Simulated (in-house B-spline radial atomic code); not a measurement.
# Cn⁸⁵⁺: ionisation energy by several methods

Wanted: one ionisation energy, Cn⁸⁵⁺ to configuration [Ar] 3d8, up the ladder of functionals.

Program: in-house B-spline radial atomic code version 1. Level of theory: scalar-relativistic (X2C), several functionals, spin-polarised, exact exchange averaged over the configuration; spherical all-electron atom at the radial basis limit. These are calculated values, not measurements, unless marked.

## 1. Starting point

```
element       : copernicium (Z = 112)
charge        : +85
electrons     : 27
configuration : [Ar] 3d9
nucleus       : Fermi, rms radius 6.072 fm
```

Outer shells as boxes (Hund's rule):

[Ar] 3d9
```
[Ar] core
3d [↑↓][↑↓][↑↓][↑↓][↑ ]
```

Where spins are not typed, each open shell is filled with up spins first.

The configuration is taken from the isoelectronic series, and need not be the lowest at this charge.

## 2. CAM-B3LYP, a range-separated hybrid

Settings of the run:

```ini
Z = 112
electrons = 27.0
configuration = [Ar] 3d9
hamiltonian = x2c
method = camb3lyp
spin_polarised = True
nucleus = fermi
rms_radius = 6.071585889341805
mass_number = 285
atomic_mass = 285.177227
speed_of_light = 137.035999084
exact_exchange = averaged over the configuration
```

The run is started by

```console
> python run_scf.py task.json out
```

The settings of every run stand in task.json; they run in order.

The program writes no log. Results of the run, from its result record (rounded, main fields):

```text
{
  "status": "converged",
  "scf [iteration, energy, orbital gradient]": [
    [1, -38842.8301265, 13.1],
    [2, -38947.6738241, 1.35],
    [3, -38948.6960675, 0.597],
    [4, -38948.8989568, 0.265],
    [5, -38948.9483391, 0.0294],
    [6, -38948.9489632, 6.36e-05],
    [7, -38948.9489632, 4.34e-07]
  ],
  "energy [hartree]": {"total": -38948.9489632, "kinetic": 58330.0125262, "nuclear": -101469.043243, "coulomb": 4638.58071874, "exact_exchange": -84.657854122, "xc": -363.841111042},
  "orbitals [hartree, bohr; first row names the columns]": [
    ["name", "occ", "eps", "<r>", "<r^2>", "<1/r>", "r_max"],
    ["1s up", 1.0, -7279.8636, 0.008748, 0.00011688, 234.05, 0.0041141],
    ["1s down", 1.0, -7279.8602, 0.008748, 0.00011688, 234.05, 0.0041141],
    ["2s up", 1.0, -1677.7347, 0.039795, 0.0019567, 58.829, 0.033954],
    ["2s down", 1.0, -1677.4847, 0.039789, 0.0019561, 58.84, 0.033951],
    ["2p up", 3.0, -1341.3195, 0.040124, 0.0020016, 33.025, 0.030481],
    ["2p down", 3.0, -1341.0549, 0.040115, 0.0020007, 33.031, 0.030477],
    ["3s up", 1.0, -615.77741, 0.10441, 0.012646, 20.131, 0.098312],
    ["3s down", 1.0, -615.37588, 0.10443, 0.012651, 20.122, 0.098319],
    ["3p up", 3.0, -523.56578, 0.11169, 0.01459, 13.356, 0.10485],
    ["3p down", 3.0, -523.17075, 0.11172, 0.014599, 13.349, 0.10486],
    ["3d up", 5.0, -463.37876, 0.10377, 0.012494, 11.467, 0.086921],
    ["3d down", 4.0, -462.98839, 0.10381, 0.012504, 11.464, 0.086942]
  ],
  "sum_r [bohr^k]": {"-1": 1007.504, "1": 2.150951, "2": 0.2415031},
  "radius_at_0.001 [bohr]": 0.4071,
  "radius_enclosing_fraction [bohr]": {"0.5": 0.07632, "0.9": 0.1479, "0.99": 0.2127},
  "slater [hartree]": {
    "F0(3p up,3p up)": 8.0768,
    "F2(3p up,3p up)": 3.9195,
    "F0(3p up,3p down)": 8.0755,
    "F2(3p up,3p down)": 3.9192,
    "F0(3p up,3d up)": 8.2749,
    "F2(3p up,3d up)": 3.9374,
    "G1(3p up,3d up)": 4.2959,
    "G3(3p up,3d up)": 2.8509,
    "F0(3p up,3d down)": 8.2737,
    "F2(3p up,3d down)": 3.9369,
    "F0(3p down,3p down)": 8.0741,
    "F2(3p down,3p down)": 3.9188,
    "F0(3p down,3d up)": 8.2736,
    "F2(3p down,3d up)": 3.937,
    "F0(3p down,3d down)": 8.2723,
    "F2(3p down,3d down)": 3.9365,
    "G1(3p down,3d down)": 4.2961,
    "G3(3p down,3d down)": 2.8506,
    "F0(3d up,3d up)": 8.7155,
    "F2(3d up,3d up)": 4.4745,
    "F4(3d up,3d up)": 2.8876,
    "F0(3d up,3d down)": 8.714,
    "F2(3d up,3d down)": 4.4735,
    "F4(3d up,3d down)": 2.8869,
    "F0(3d down,3d down)": 8.7126,
    "F2(3d down,3d down)": 4.4725,
    "F4(3d down,3d down)": 2.8862
  },
  "ionisation_energy [hartree]": 466.131651
}
```

It took 0.77 s on 1 thread, shared host.

The run also solves the next ion with the same method; the record keeps the difference, ionisation_energy. radius_at_0.001 is where the density falls to 0.001 electrons per bohr³.

Radial density 4πr²n(r) and radial functions P(r) = rR(r):

```csv
r (bohr),4πr²n,3p down,3d down
0.000779,97.00,0.0611,0.0002
0.00108,122.2,0.0916,0.0005
0.00150,149.6,0.1384,0.0011
0.00208,175.7,0.2093,0.0024
0.00288,195.7,0.3160,0.0052
0.00400,203.4,0.4762,0.0117
0.00555,193.9,0.7070,0.0261
0.00770,169.6,1.0227,0.0577
0.0107,146.5,1.4177,0.1256
0.0148,150.0,1.8225,0.2622
0.0206,189.3,2.0877,0.5301
0.0285,224.3,1.9233,0.9895
0.0396,201.8,1.0143,1.6925
0.0549,156.0,-0.6619,2.5261
0.0761,170.0,-2.4746,3.1433
0.106,173.7,-3.2630,3.0423
0.146,87.41,-2.4809,2.1132
0.203,15.06,-1.0390,0.9062
0.282,0.6432,-0.2055,0.2009
0.391,0.004480,-0.0153,0.0183
```

Clear maxima of the radial density (full grid of the record): 0.0040, 0.029, 0.090 bohr.

## 3. B3LYP, a global hybrid

Settings: those of step 2 with these lines changed.

```diff
@@ -4,3 +4,3 @@
 hamiltonian = x2c
-method = camb3lyp
+method = b3lyp
 spin_polarised = True
```

Results of the run:

```text
{
  "status": "converged",
  "iterations": 7,
  "energy [hartree]": {"total": -38946.5635743, "kinetic": 58320.7735636, "nuclear": -101459.692313, "coulomb": 4638.48238907, "exact_exchange": -86.7652978038, "xc": -359.361916439},
  "orbitals [hartree, bohr; first row names the columns]": [
    ["name", "occ", "eps", "<r>"],
    ["1s up", 1.0, -7279.6512, 0.0087488],
    ["1s down", 1.0, -7279.6474, 0.0087488],
    ["2s up", 1.0, -1677.6956, 0.039798],
    ["2s down", 1.0, -1677.4428, 0.039792],
    ["2p up", 3.0, -1341.3401, 0.040125],
    ["2p down", 3.0, -1341.0716, 0.040116],
    ["3s up", 1.0, -615.7326, 0.10442],
    ["3s down", 1.0, -615.32755, 0.10444],
    ["3p up", 3.0, -523.5303, 0.11169],
    ["3p down", 3.0, -523.13062, 0.11173],
    ["3d up", 5.0, -463.33496, 0.10377],
    ["3d down", 4.0, -462.94388, 0.10381]
  ],
  "sum_r [bohr^k]": {"-1": 1007.392, "1": 2.150997, "2": 0.2415125},
  "ionisation_energy [hartree]": 466.131423
}
```

Run time: 0.69 s. Hardware: 1 thread, shared host.

## 4. LC-ωPBE, a range-separated hybrid

Settings: those of step 3 with these lines changed.

```diff
@@ -4,3 +4,3 @@
 hamiltonian = x2c
-method = b3lyp
+method = lc_wpbe
 spin_polarised = True
```

Results of the run:

```text
{
  "status": "converged",
  "iterations": 7,
  "energy [hartree]": {"total": -38948.9171016, "kinetic": 58342.5780658, "nuclear": -101481.305495, "coulomb": 4638.97751597, "exact_exchange": -5.86535662595, "xc": -443.301832018},
  "orbitals [hartree, bohr; first row names the columns]": [
    ["name", "occ", "eps", "<r>"],
    ["1s up", 1.0, -7271.0408, 0.0087486],
    ["1s down", 1.0, -7271.04, 0.0087486],
    ["2s up", 1.0, -1674.5292, 0.039797],
    ["2s down", 1.0, -1674.3233, 0.039792],
    ["2p up", 3.0, -1338.751, 0.040125],
    ["2p down", 3.0, -1338.5519, 0.040118],
    ["3s up", 1.0, -614.45221, 0.1044],
    ["3s down", 1.0, -614.12977, 0.10442],
    ["3p up", 3.0, -522.53121, 0.11171],
    ["3p down", 3.0, -522.23551, 0.11174],
    ["3d up", 5.0, -462.60805, 0.10378],
    ["3d down", 4.0, -462.24373, 0.10382]
  ],
  "sum_r [bohr^k]": {"-1": 1007.67, "1": 2.151185, "2": 0.2415689},
  "ionisation_energy [hartree]": 466.033896
}
```

Wall time 0.57 s (1 thread, shared host).

## 5. All methods side by side

| method | rung | total energy (hartree) | ΔSCF (eV) | −ε highest (eV) |
| --- | --- | --- | --- | --- |
| B3LYP | global hybrid | -38946.5636 | 12684.1 | 12597.3 (3d down) |
| CAM-B3LYP | range-separated hybrid | -38948.9490 | 12684.1 | 12598.6 (3d down) |
| LC-ωPBE | range-separated hybrid | -38948.9171 | 12681.4 | 12578.3 (3d down) |

What this shows: For the ionisation energy the methods span 2.7 eV, from LC-ωPBE (12681.4 eV) to CAM-B3LYP (12684.1 eV), which is 0.021 % of the mean. No tabulated value is at hand. Relativistic terms that a run leaves out are large in so heavy an atom.

What each method cost (CPU seconds, one thread, shared host; runs marked * also made radial tables):

| method | CPU time |
| --- | --- |
| LC-ωPBE | 0.57 s |
| B3LYP* | 0.69 s |
| CAM-B3LYP* | 0.77 s |
